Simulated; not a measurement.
# Hf2Te3: one candidate of a structure search, part 3 of 3

Aim: relax a trial structure of Hf2Te3 and see where it ends.

DFT PBE, scalar-relativistic, plane waves, PAW.

**6. What came out**

The summary covers parts 1 to 3. Changes of volume or cell count from the first structure of part 1.

| quantity | value |
| --- | --- |
| symmetry at the end (tolerance 0.05 Å) | space group Cmmm (No. 65) |
| conventional cell | a = 6.091 Å, b = 11.198 Å, c = 5.726 Å, α = 90.00°, β = 90.00°, γ = 90.00° |
| volume | 39.05 Å³/atom |
| energy over the elements | +0.88 eV/atom |
| gap on the mesh | none (metal) |

In words: The space group Cmmm (No. 65) is kept, and the volume per atom grows by 17.5 % from the first guess. With a positive formation energy it can't be a ground state. No finished test with a distortion of lower symmetry is shown, so the end may be a saddle point. The runs treat Hf, Te without spin-orbit coupling.

Wall times with 5 atoms in the input, where recorded: PBE single point, 12 s; PBE cell relaxation (3 runs), 92 s to 7.7 min each. They ran on one thread of Intel Xeon Platinum 8259CL (Skylake/Cascade Lake). Each time covers all that its run computed. The hosts were shared, and the program was a development build.
